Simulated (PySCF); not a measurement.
# C₂H₉B₂P: NMR shifts at several levels of theory, part 2 of 2

PySCF 2.14.0. Atoms count from 0. Earlier steps stand in the parts before.

## Step 9: Nuclear shieldings: wB97X-D/pcSseg-1

Job settings and geometry (Å):

```
{"job": {"kind": "nmr", "xc": "wB97X-D", "basis": "pcSseg-1", "pop": false}, "charge": 0, "multiplicity": 1}
B      2.464238    -1.322553     0.236265
P      1.408333     0.138550     0.455902
B     -0.378916     0.326045    -0.072188
C     -1.122510    -0.933501    -0.636707
C     -1.079678     1.726206     0.084054
H      1.957184    -2.320375    -0.210980
H      3.626553    -1.273460     0.549121
H      2.033141     1.309272     0.936609
H     -1.551171    -0.691911    -1.625058
H     -0.522246    -1.848942    -0.726152
H     -1.989442    -1.146657     0.014894
H     -0.546076     2.497721    -0.497266
H     -1.045708     2.068585     1.132686
H     -2.131072     1.720431    -0.240353
```

Method: GIAO wB97X-D/pcSseg-1 NMR shielding, non-relativistic, gas phase.

Log:

```text
coarse grid: 11552 points
cycle   1  E = -472.5556265268  dE =  2.991e-01  |g| = 2.870e-01  |ddm| = 3.048e+00
cycle   2  E = -472.5755400573  dE = -1.991e-02  |g| = 1.790e-01  |ddm| = 4.118e-01
cycle   3  E = -472.5835938609  dE = -8.054e-03  |g| = 2.873e-02  |ddm| = 1.503e-01
cycle   4  E = -472.5839118929  dE = -3.180e-04  |g| = 8.718e-03  |ddm| = 5.537e-02
cycle   5  E = -472.5839382957  dE = -2.640e-05  |g| = 2.291e-03  |ddm| = 1.325e-02
cycle   6  E = -472.5839403617  dE = -2.066e-06  |g| = 4.878e-04  |ddm| = 4.769e-03
final grid: 105112 points
cycle   7  E = -472.6115023320  dE = -1.599e-04  |g| = 3.651e-03  |ddm| = 3.477e-02
cycle   8  E = -472.6115066596  dE = -4.328e-06  |g| = 1.882e-03  |ddm| = 8.742e-03
cycle   9  E = -472.6115077076  dE = -1.048e-06  |g| = 5.648e-04  |ddm| = 2.416e-03
cycle  10  E = -472.6115078421  dE = -1.344e-07  |g| = 1.364e-04  |ddm| = 1.113e-03
cycle  11  E = -472.6115078533  dE = -1.126e-08  |g| = 5.718e-05  |ddm| = 3.161e-04
cycle  12  E = -472.6115078556  dE = -2.242e-09  |g| = 1.903e-05  |ddm| = 1.137e-04
cycle  13  E = -472.6115078560  dE = -4.218e-10  |g| = 4.622e-06  |ddm| = 6.470e-05
converged SCF energy = -472.6115078560

GIAO shielding tensors (ppm)
atom      isotropic    diamagn.    paramagn.     s11        s22        s33       span
  0 B       41.459     196.450    -154.990    -40.337     19.056    145.659    185.996
  1 P      333.220     972.877    -639.658    140.659    393.640    465.360    324.701
  2 B       24.891     191.256    -166.365    -30.545    -15.454    120.674    151.218
  3 C      172.319     253.475     -81.156    151.432    181.040    184.486     33.054
  4 C      173.290     252.926     -79.637    155.519    178.552    185.798     30.279
  5 H       24.109      30.081      -5.972     17.822     26.012     28.494     10.672
  6 H       24.189      28.433      -4.244     18.557     26.392     27.617      9.059
  7 H       26.290      31.579      -5.290     22.404     25.350     31.114      8.710
  8 H       30.430      30.349       0.081     26.627     28.647     36.017      9.390
  9 H       29.598      32.291      -2.693     24.824     29.404     34.566      9.742
 10 H       30.464      30.403       0.061     26.739     28.516     36.136      9.397
 11 H       30.315      30.149       0.167     26.149     29.137     35.660      9.510
 12 H       30.299      30.257       0.042     26.132     29.139     35.626      9.494
 13 H       30.384      30.402      -0.018     26.349     29.335     35.469      9.121
```

Run time: 25 s. Hardware: 1 thread of Arm Neoverse N1, shared host; peak memory 0.73 GiB.

Key values: δ C3 11.7, B2 76.7, B0 60.2, P1 -26.0, H5 7.23, H7 5.09 ppm (means over like atoms).

## Step 10: Shielding tensors: LC-wPBE/pcSseg-1

Settings changed since step 9:

```diff
@@ -1,2 +1,2 @@
-{"job": {"kind": "nmr", "xc": "wB97X-D", "basis": "pcSseg-1", "pop": false}, "charge": 0, "multiplicity": 1}
+{"job": {"kind": "nmr", "xc": "LC-wPBE", "basis": "pcSseg-1", "pop": false}, "charge": 0, "multiplicity": 1}
 B      2.464238    -1.322553     0.236265
```

With the program's defaults for keys left out, this is: GIAO LC-wPBE/pcSseg-1 NMR shielding, non-relativistic, gas phase.

Log:

```text
coarse grid: 11552 points
cycle   1  E = -472.3904742466  dE =  3.889e-01  |g| = 2.750e-01  |ddm| = 3.024e+00
cycle   2  E = -472.4165782804  dE = -2.610e-02  |g| = 1.210e-01  |ddm| = 3.898e-01
cycle   3  E = -472.4204571374  dE = -3.879e-03  |g| = 3.925e-02  |ddm| = 1.269e-01
cycle   4  E = -472.4210213439  dE = -5.642e-04  |g| = 6.014e-03  |ddm| = 6.153e-02
cycle   5  E = -472.4210390859  dE = -1.774e-05  |g| = 2.123e-03  |ddm| = 1.346e-02
cycle   6  E = -472.4210391570  dE = -7.106e-08  |g| = 6.558e-04  |ddm| = 4.724e-03
final grid: 105112 points
cycle   7  E = -472.4563803150  dE = -4.082e-05  |g| = 5.884e-03  |ddm| = 2.373e-02
cycle   8  E = -472.4563836562  dE = -3.341e-06  |g| = 3.507e-03  |ddm| = 5.586e-03
cycle   9  E = -472.4563858537  dE = -2.198e-06  |g| = 2.357e-04  |ddm| = 2.609e-03
cycle  10  E = -472.4563859086  dE = -5.482e-08  |g| = 1.014e-04  |ddm| = 4.186e-04
cycle  11  E = -472.4563859127  dE = -4.170e-09  |g| = 2.461e-05  |ddm| = 1.593e-04
cycle  12  E = -472.4563858814  dE =  3.131e-08  |g| = 7.478e-06  |ddm| = 6.267e-05
cycle  13  E = -472.4563859132  dE = -3.179e-08  |g| = 2.717e-06  |ddm| = 2.268e-05
cycle  14  E = -472.4563859132  dE = -8.754e-12  |g| = 1.034e-06  |ddm| = 7.719e-06
converged SCF energy = -472.4563859132

GIAO shielding tensors (ppm)
atom      isotropic    diamagn.    paramagn.     s11        s22        s33       span
  0 B       34.644     196.271    -161.626    -54.726      9.815    148.844    203.570
  1 P      337.874     972.564    -634.690    134.688    405.759    473.175    338.487
  2 B       19.009     190.379    -171.370    -41.804    -26.307    125.139    166.942
  3 C      175.652     253.583     -77.932    153.742    184.184    189.029     35.288
  4 C      176.859     252.972     -76.113    158.204    183.467    188.908     30.704
  5 H       23.734      29.783      -6.048     16.968     25.814     28.422     11.454
  6 H       23.780      28.237      -4.457     17.711     26.175     27.454      9.743
  7 H       26.157      31.562      -5.405     22.229     25.248     30.995      8.767
  8 H       30.342      30.288       0.054     26.371     28.549     36.106      9.734
  9 H       29.447      32.191      -2.743     24.604     29.181     34.557      9.953
 10 H       30.381      30.334       0.046     26.484     28.420     36.238      9.755
 11 H       30.233      30.056       0.176     25.938     28.981     35.780      9.842
 12 H       30.215      30.165       0.050     25.920     28.984     35.739      9.819
 13 H       30.255      30.337      -0.082     26.070     29.204     35.491      9.420
```

It took 34 s on 1 thread of Arm Neoverse N1, shared host; peak memory 0.73 GiB.

This run: δ C3 12.3, B2 82.2, B0 66.6, P1 -29.8, H5 7.57, H7 5.17 ppm (means over like atoms).

## Step 11: Shielding tensors: PBE0/STO-3G

Settings changed since step 10:

```diff
@@ -1,2 +1,2 @@
-{"job": {"kind": "nmr", "xc": "LC-wPBE", "basis": "pcSseg-1", "pop": false}, "charge": 0, "multiplicity": 1}
+{"job": {"kind": "nmr", "xc": "PBE0", "basis": "STO-3G", "pop": true}, "charge": 0, "multiplicity": 1}
 B      2.464238    -1.322553     0.236265
```

With the program's defaults for keys left out, this is: GIAO PBE0/STO-3G NMR shielding, non-relativistic, gas phase.

Log:

```text
coarse grid: 11552 points
cycle   1  E = -466.9852806356  dE = -6.718e-02  |g| = 2.441e-01  |ddm| = 4.292e+00
cycle   2  E = -466.9957391770  dE = -1.046e-02  |g| = 1.797e-01  |ddm| = 5.824e-01
cycle   3  E = -467.0057359944  dE = -9.997e-03  |g| = 1.121e-02  |ddm| = 2.441e-01
cycle   4  E = -467.0057742701  dE = -3.828e-05  |g| = 4.884e-03  |ddm| = 2.605e-02
cycle   5  E = -467.0057838598  dE = -9.590e-06  |g| = 1.114e-03  |ddm| = 1.001e-02
final grid: 105112 points
cycle   6  E = -466.9864876360  dE = -2.338e-06  |g| = 6.574e-03  |ddm| = 2.152e-02
cycle   7  E = -466.9864840246  dE =  3.611e-06  |g| = 7.205e-03  |ddm| = 2.269e-02
cycle   8  E = -466.9865043674  dE = -2.034e-05  |g| = 4.629e-04  |ddm| = 1.223e-02
cycle   9  E = -466.9865044530  dE = -8.556e-08  |g| = 6.745e-05  |ddm| = 8.327e-04
cycle  10  E = -466.9865044547  dE = -1.750e-09  |g| = 2.027e-05  |ddm| = 1.388e-04
cycle  11  E = -466.9865044549  dE = -1.514e-10  |g| = 3.757e-06  |ddm| = 3.445e-05
converged SCF energy = -466.9865044549

GIAO shielding tensors (ppm)
atom      isotropic    diamagn.    paramagn.     s11        s22        s33       span
  0 B       62.772     199.839    -137.067    -15.457     39.805    163.967    179.423
  1 P      559.207     961.935    -402.727    359.060    597.985    720.576    361.515
  2 B       49.062     199.153    -150.091     -4.808      9.904    142.090    146.898
  3 C      219.830     246.420     -26.590    209.011    222.253    228.226     19.216
  4 C      220.934     245.349     -24.415    210.592    224.664    227.545     16.952
  5 H       26.023      32.623      -6.600     20.104     27.196     30.769     10.666
  6 H       26.156      29.933      -3.778     20.936     28.050     29.481      8.545
  7 H       28.934      32.285      -3.351     25.127     27.842     33.834      8.707
  8 H       31.498      30.762       0.736     26.823     29.330     38.342     11.518
  9 H       30.720      32.704      -1.984     25.246     29.635     37.278     12.031
 10 H       31.558      30.825       0.733     26.952     29.259     38.462     11.510
 11 H       31.583      30.362       1.221     27.050     29.316     38.382     11.332
 12 H       31.556      30.437       1.119     27.021     29.312     38.335     11.314
 13 H       31.336      30.239       1.096     26.469     29.948     37.590     11.121
```

It took 5.8 s on 1 thread of Arm Neoverse N1, shared host; peak memory 0.43 GiB.

This run: δ C3 14.3, B2 79.7, B0 66.0, P1 145.4, H5 6.52, H7 3.67 ppm (means over like atoms).

## Step 12: Shielding tensors: PBE0/6-31G

Settings changed since step 11:

```diff
@@ -1,2 +1,2 @@
-{"job": {"kind": "nmr", "xc": "PBE0", "basis": "STO-3G", "pop": true}, "charge": 0, "multiplicity": 1}
+{"job": {"kind": "nmr", "xc": "PBE0", "basis": "6-31G", "pop": true}, "charge": 0, "multiplicity": 1}
 B      2.464238    -1.322553     0.236265
```

Level: GIAO PBE0/6-31G NMR shielding, non-relativistic, gas phase.

Log:

```text
coarse grid: 11552 points
cycle   1  E = -472.3070288839  dE =  1.925e-01  |g| = 4.040e-01  |ddm| = 3.149e+00
cycle   2  E = -472.3055555603  dE =  1.473e-03  |g| = 4.137e-01  |ddm| = 8.369e-01
cycle   3  E = -472.3540392868  dE = -4.848e-02  |g| = 2.560e-02  |ddm| = 4.413e-01
cycle   4  E = -472.3542238316  dE = -1.845e-04  |g| = 1.295e-02  |ddm| = 6.385e-02
cycle   5  E = -472.3542878873  dE = -6.406e-05  |g| = 2.542e-03  |ddm| = 2.173e-02
cycle   6  E = -472.3542901083  dE = -2.221e-06  |g| = 6.516e-04  |ddm| = 4.695e-03
final grid: 105112 points
cycle   7  E = -472.3078035823  dE = -9.873e-06  |g| = 7.267e-03  |ddm| = 2.114e-02
cycle   8  E = -472.3077991095  dE =  4.473e-06  |g| = 8.267e-03  |ddm| = 1.700e-02
cycle   9  E = -472.3078202670  dE = -2.116e-05  |g| = 2.227e-04  |ddm| = 9.384e-03
cycle  10  E = -472.3078202842  dE = -1.720e-08  |g| = 1.019e-04  |ddm| = 5.480e-04
cycle  11  E = -472.3078202877  dE = -3.536e-09  |g| = 2.888e-05  |ddm| = 1.737e-04
cycle  12  E = -472.3078202880  dE = -2.934e-10  |g| = 6.187e-06  |ddm| = 5.225e-05
converged SCF energy = -472.3078202880

GIAO shielding tensors (ppm)
atom      isotropic    diamagn.    paramagn.     s11        s22        s33       span
  0 B       58.463     198.648    -140.184    -13.310     33.607    155.093    168.403
  1 P      403.910     973.580    -569.669    194.419    498.091    519.221    324.803
  2 B       44.070     192.461    -148.391     -7.598      8.572    131.235    138.833
  3 C      184.866     250.604     -65.738    164.500    194.207    195.891     31.392
  4 C      186.271     250.520     -64.249    169.957    190.744    198.112     28.155
  5 H       24.617      31.048      -6.430     18.424     26.594     28.834     10.410
  6 H       24.715      28.853      -4.139     19.165     27.183     27.796      8.631
  7 H       27.707      31.248      -3.541     24.525     26.329     32.267      7.742
  8 H       31.365      30.393       0.972     27.504     29.642     36.949      9.445
  9 H       30.505      31.614      -1.109     25.427     30.355     35.731     10.304
 10 H       31.402      30.367       1.036     27.634     29.510     37.063      9.429
 11 H       31.261      29.995       1.267     27.128     29.969     36.687      9.559
 12 H       31.226      30.019       1.207     27.072     29.960     36.646      9.574
 13 H       31.228      30.486       0.742     27.308     30.164     36.213      8.906
```

It took 11 s on 1 thread of Arm Neoverse N1, shared host; peak memory 0.45 GiB.

In short: δ C3 14.0, B2 69.1, B0 54.7, P1 -39.6, H5 7.95, H7 4.91 ppm (means over like atoms).

## Step 13: Comparing the runs: NMR shifts

Shifts (ppm), means over like atoms, with basis size and wall time:

```tsv
run	C3	H5	H7	H8	B2	B0	P1	functions	time
PBE0/pcSseg-1	12.8	7.30	5.39	1.20	78.1	60.2	-7.2	137	18 s
mPW1PW91/pcSseg-1	12.7	7.25	5.31	1.19	78.0	60.1	-7.7	137	19 s
WP04/pcSseg-1	11.3	6.36	4.50	1.06	78.0	59.4	0.3	137	19 s
B97-2/pcSseg-1	12.3	7.11	5.21	1.17	75.1	57.4	-11.4	137	18 s
BHandHLYP/pcSseg-1	11.3	7.03	4.95	1.11	80.3	63.1	-12.0	137	18 s
CAM-B3LYP/pcSseg-1	11.7	7.22	5.11	1.14	82.4	64.7	-9.9	137	25 s
wB97X-D/pcSseg-1	11.7	7.23	5.09	1.13	76.7	60.2	-26.0	137	25 s
LC-wPBE/pcSseg-1	12.3	7.57	5.17	1.18	82.2	66.6	-29.8	137	34 s
PBE0/STO-3G	14.3	6.52	3.67	1.23	79.7	66.0	145.4	38	5.8 s
PBE0/6-31G	14.0	7.95	4.91	1.45	69.1	54.7	-39.6	67	11 s
```

## Step 14: Results

What follows sums up all 2 parts.

```
                                                               quantity                                             value
                                                            point group                                                C1
                                   rotational constants (main isotopes)                              6.15, 2.44, 1.79 GHz
¹³C shifts against TMS (PBE0/pcSseg-1, means over atoms taken as alike)                                          12.8 ppm
 ¹H shifts against TMS (PBE0/pcSseg-1, means over atoms taken as alike)                              7.30, 5.39, 1.20 ppm
                            ¹¹B shifts against BF3·OEt2 (PBE0/pcSseg-1)                                    78.1, 60.2 ppm
                               ³¹P shifts against H3PO4 (PBE0/pcSseg-1)                                          -7.2 ppm
                                               range of the shift of P1                                -39.6 to 145.4 ppm
                                          property runs in this session  10, of which 0 failed and 1 gave unsound results
```

In words: Single values in the summary come from the first run of each kind that ended normally (PBE0/pcSseg-1), which need not be the best level. The optimisation took 10 steps and gained 0.159 eV; among the close pairs (by a distance rule), B0–H5 changed most, from 1.157 to 1.205 Å. No frequency check was run at this level, so the end point may be a saddle. At PBE0/pcSseg-1: The widest tensor belongs to P1: span 338 ppm, with a paramagnetic part of -655 ppm. Across the 10 runs the shift of P1 moves most, between -39.6 (PBE0/6-31G) and 145.4 ppm (PBE0/STO-3G). A minimal basis is unusable for shieldings, so that end is no result.
